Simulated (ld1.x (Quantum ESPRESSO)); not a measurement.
# Ytterbium: generating and testing a TM potential

Task: generate the file, and judge it by its errors in other configurations, its logarithmic derivatives, its ghosts and its cutoff.

Method: ld1.x (Quantum ESPRESSO) 7.5, BP86, scalar-relativistic.

## Step 1: The design

Typed settings, in words:

| Quantity | Value |
| --- | --- |
| element | ytterbium (Yb, Z = 70) |
| type | norm-conserving Troullier–Martins (Kleinman–Bylander form) |
| frozen core | [Kr] 4d10 |
| valence charge | 24 |
| reference configuration | 4f14 5s2 5p6 5d1 6s1 6p0 |
| partial waves | 5s (bound): rc 1.70 bohr; 5d (bound): rc 3.50 bohr; 4f (bound): rc 0.75 bohr; 5p (bound): rc 1.40 bohr |
| occupied shells without a wave | 6s |
| local potential | the p channel |
| core correction | a·sin(br)/r model core, default radius (core density twice the valence density) |

## Step 2: Generating the potential

Input file Yb.in:

```
 &input
   title='Yb', zed=70., rel=1, dft='BP', iswitch=3,
   config='[Xe] 4f14 5d1 6s1 6p0',
   nld=4, rlderiv=3.80, eminld=-6.0, emaxld=5.0, deld=0.02
 /
 &inputp
   pseudotype=2, tm=.true., lloc=1,
   nlcc=.true.,
   file_pseudopw='Yb.UPF', file_wfcaegen='ae.wfc', file_wfcncgen='nc.wfc', file_beta='beta', file_chi='chi'
 /
4
5S  1  0   2.00   0.00  1.70  1.70  0.0
5D  3  2   1.00   0.00  3.50  3.50  0.0
4F  4  3  14.00   0.00  0.75  0.75  0.0
5P  2  1   6.00   0.00  1.40  1.40  0.0
 &test
   configts(1)='4f14 5s2 5p6 5d1 6s1 6p0'
 /
```

Command:

```console
ld1.x < Yb.in > Yb.out
```

Output in Yb.out (without the banner and most projector matrices):

```text
     Program LD1 v.7.5
     --------------------------- All-electron run ----------------------------

     Yb
     scalar relativistic calculation

     atomic number is 70.00
     dft =BP   lsd =0 sic =0 latt =0  beta=0.20 tr2=1.0E-14
     Exchange-correlation= BP
                           (   1   1   1   1   0   0   0)
     mesh =1269 r(mesh) =  99.63413 a.u. xmin = -7.00 dx = 0.01250
     1 Ry =  13.60569312 eV, c = 137.03599908

     n l     nl                  e(Ry)          e(Ha)          e(eV)
     1 0     1S 1( 2.00)     -4502.0811     -2251.0405    -61253.9338
     2 0     2S 1( 2.00)      -762.7327      -381.3664    -10377.5072
     2 1     2P 1( 6.00)      -672.1765      -336.0883     -9145.4277
     3 0     3S 1( 2.00)      -171.9171       -85.9586     -2339.0516
     3 1     3P 1( 6.00)      -144.6228       -72.3114     -1967.6932
     4 0     4S 1( 2.00)       -33.8109       -16.9054      -460.0203
     4 1     4P 1( 6.00)       -24.8531       -12.4265      -338.1432
     3 2     3D 1(10.00)      -111.4036       -55.7018     -1515.7231
     5 0     5S 1( 2.00)        -4.0213        -2.0107       -54.7126
     5 1     5P 1( 6.00)        -2.0028        -1.0014       -27.2491
     4 2     4D 1(10.00)       -13.0675        -6.5337      -177.7921
     4 3     4F 1(14.00)        -0.2110        -0.1055        -2.8710
     5 2     5D 1( 1.00)        -0.0605        -0.0303        -0.8234
     6 0     6S 1( 1.00)        -0.3025        -0.1512        -4.1155
     6 1     6P 1( 0.00)        -0.1001        -0.0500        -1.3613

     final scf error:  7.7E-15 reached in  35 iterations

     Etot =  -28123.051715 Ry,  -14061.525858 Ha, -382633.611321 eV

     Ekin =   30651.857573 Ry,   15325.928787 Ha,  417039.767789 eV
     Encl =  -69229.960294 Ry,  -34614.980147 Ha, -941921.594676 eV
     Eh   =   11044.315631 Ry,    5522.157816 Ha,  150265.569230 eV
     Exc  =    -589.264626 Ry,    -294.632313 Ha,   -8017.353664 eV

     normalization and overlap integrals

     s(1S/1S) =  1.000000  <r> =   0.0197  <r2> =    0.0005  r(max) =   0.0123
     s(2S/2S) =  1.000000  <r> =   0.0833  <r2> =    0.0082  r(max) =   0.0708
     s(2P/2P) =  1.000000  <r> =   0.0741  <r2> =    0.0067  r(max) =   0.0572
     s(3S/3S) =  1.000000  <r> =   0.2167  <r2> =    0.0537  r(max) =   0.1997
     s(3P/3P) =  1.000000  <r> =   0.2162  <r2> =    0.0542  r(max) =   0.1972
     s(4S/4S) =  1.000000  <r> =   0.4878  <r2> =    0.2687  r(max) =   0.4557
     s(4P/4P) =  1.000000  <r> =   0.5182  <r2> =    0.3056  r(max) =   0.4790
     s(3D/3D) =  1.000000  <r> =   0.1961  <r2> =    0.0451  r(max) =   0.1595
     s(5S/5S) =  1.000000  <r> =   1.2088  <r2> =    1.6491  r(max) =   1.0661
     s(5P/5P) =  1.000000  <r> =   1.4549  <r2> =    2.4227  r(max) =   1.2386
     s(4D/4D) =  1.000000  <r> =   0.5600  <r2> =    0.3643  r(max) =   0.4912
     s(4F/4F) =  1.000001  <r> =   0.7937  <r2> =    0.8979  r(max) =   0.4851
     s(5D/5D) =  1.000000  <r> =   4.1404  <r2> =   23.1040  r(max) =   2.2012
     s(6S/6S) =  1.000000  <r> =   3.9609  <r2> =   17.9861  r(max) =   3.2838
     s(6P/6P) =  1.000000  <r> =   5.9202  <r2> =   40.6416  r(max) =   4.7779

     ------------------------ End of All-electron run ------------------------

     --------------------- Generating NC pseudopotential ---------------------

      Generating local pot.: lloc=1, matching radius rcloc =   1.4000

      Computing core charge for nlcc:

       r > 0.60 : true rho core
       r < 0.60 : rho core = a sin(br)/r    a=  92.31  b=   4.15

      Integrated core pseudo-charge :  20.95

      Wfc   5S  rcut= 1.693  Using Troullier-Martins method

      Wfc   5D  rcut= 3.496  Using Troullier-Martins method

      Wfc   4F  rcut= 0.742  Using Troullier-Martins method

     ------------------- End of pseudopotential generation -------------------

     [... the all-electron block is printed once more ...]


     Computing logarithmic derivative in   3.79155
     Computing logarithmic derivative in   3.79155
     Computing the partial wave expansion
     R is outside the sphere for l=    0 j= 0.00
       no projector for channel:   1
     R is outside the sphere for l=    2 j= 0.00
     R is outside the sphere for l=    3 j= 0.00

     ---------------------- Testing the pseudopotential ----------------------

     Yb
     scalar relativistic calculation

     atomic number is 70.00   valence charge is 24.00
     dft =BP   lsd =0 sic =0 latt =0  beta=0.20 tr2=1.0E-14
     mesh =1269 r(mesh) =  99.63413 xmin = -7.00 dx = 0.01250

     n l     nl             e AE (Ry)        e PS (Ry)    De AE-PS (Ry)
     4 3     4F   1(14.00)       -0.21102       -0.21058       -0.00044
     1 0     5S   1( 2.00)       -4.02130       -4.02130        0.00000
     2 1     5P   1( 6.00)       -2.00277       -2.00280        0.00002
     3 2     5D   1( 1.00)       -0.06052       -0.06052       -0.00000
     2 0     6S   1( 1.00)       -0.30248       -0.31486        0.01238  !
     3 1     6P   1( 0.00)       -0.10005       -0.10035        0.00030

     eps = 5.7E-15  iter = 21

     Etot =  -28123.051715 Ry,  -14061.525858 Ha, -382633.611321 eV
     Etotps =  -562.099827 Ry,    -281.049913 Ha,   -7647.757746 eV

     Ekin =     680.283085 Ry,     340.141543 Ha,    9255.722897 eV
     Encl =    -959.532765 Ry,    -479.766383 Ha,  -13055.108347 eV
     Ehrt =     475.885338 Ry,     237.942669 Ha,    6474.749874 eV
     Ecxc =    -135.668537 Ry,     -67.834269 Ha,   -1845.864482 eV
     (Ecc =     -70.363197 Ry,     -35.181598 Ha,    -957.340061 eV)
     Epseu=    -623.066948 Ry,    -311.533474 Ha,   -8477.257689 eV

     ---------------------- End of pseudopotential test ----------------------
```

Wall time 3.8 s (1 thread, shared host). (Generation and the later configuration tests together.)

All-electron and pseudo partial waves u(r) = r·R(r), from the program's wave files:

| r (bohr) | 5p AE | 5p PS | 4f AE | 4f PS |
| --- | --- | --- | --- | --- |
| 0.175 | 0.2979 | 0.0262 | 0.4227 | 0.2095 |
| 0.350 | -0.4110 | 0.1086 | 1.0349 | 1.0641 |
| 0.525 | -0.2940 | 0.2563 | 1.1411 | 1.1787 |
| 0.700 | 0.2399 | 0.4693 | 1.0102 | 1.0102 |
| 0.875 | 0.6655 | 0.7077 | 0.8363 | 0.8363 |
| 1.050 | 0.8870 | 0.8872 | 0.6794 | 0.6794 |
| 1.225 | 0.9495 | 0.9493 | 0.5509 | 0.5509 |
| 1.400 | 0.9145 | 0.9145 | 0.4487 | 0.4487 |
| 1.575 | 0.8293 | 0.8293 | 0.3681 | 0.3681 |
| 1.750 | 0.7241 | 0.7241 | 0.3045 | 0.3045 |
| 1.925 | 0.6166 | 0.6166 | 0.2540 | 0.2540 |
| 2.100 | 0.5160 | 0.5160 | 0.2135 | 0.2135 |
| 2.275 | 0.4263 | 0.4263 | 0.1809 | 0.1809 |
| 2.450 | 0.3490 | 0.3490 | 0.1544 | 0.1544 |
| 2.625 | 0.2838 | 0.2838 | 0.1326 | 0.1326 |
| 2.800 | 0.2296 | 0.2296 | 0.1147 | 0.1147 |
| 2.975 | 0.1849 | 0.1849 | 0.0998 | 0.0998 |
| 3.150 | 0.1485 | 0.1485 | 0.0873 | 0.0873 |
| 3.325 | 0.1190 | 0.1190 | 0.0767 | 0.0767 |
| 3.500 | 0.0951 | 0.0951 | 0.0676 | 0.0676 |
| 3.675 | 0.0758 | 0.0758 | 0.0599 | 0.0599 |
| 3.850 | 0.0604 | 0.0604 | 0.0533 | 0.0533 |
| 4.025 | 0.0481 | 0.0481 | 0.0475 | 0.0475 |
| 4.200 | 0.0382 | 0.0382 | 0.0424 | 0.0424 |
| 4.375 | 0.0303 | 0.0303 | 0.0380 | 0.0380 |
| 4.550 | 0.0240 | 0.0240 | 0.0341 | 0.0341 |

(Part 1 of 2 ends here.)
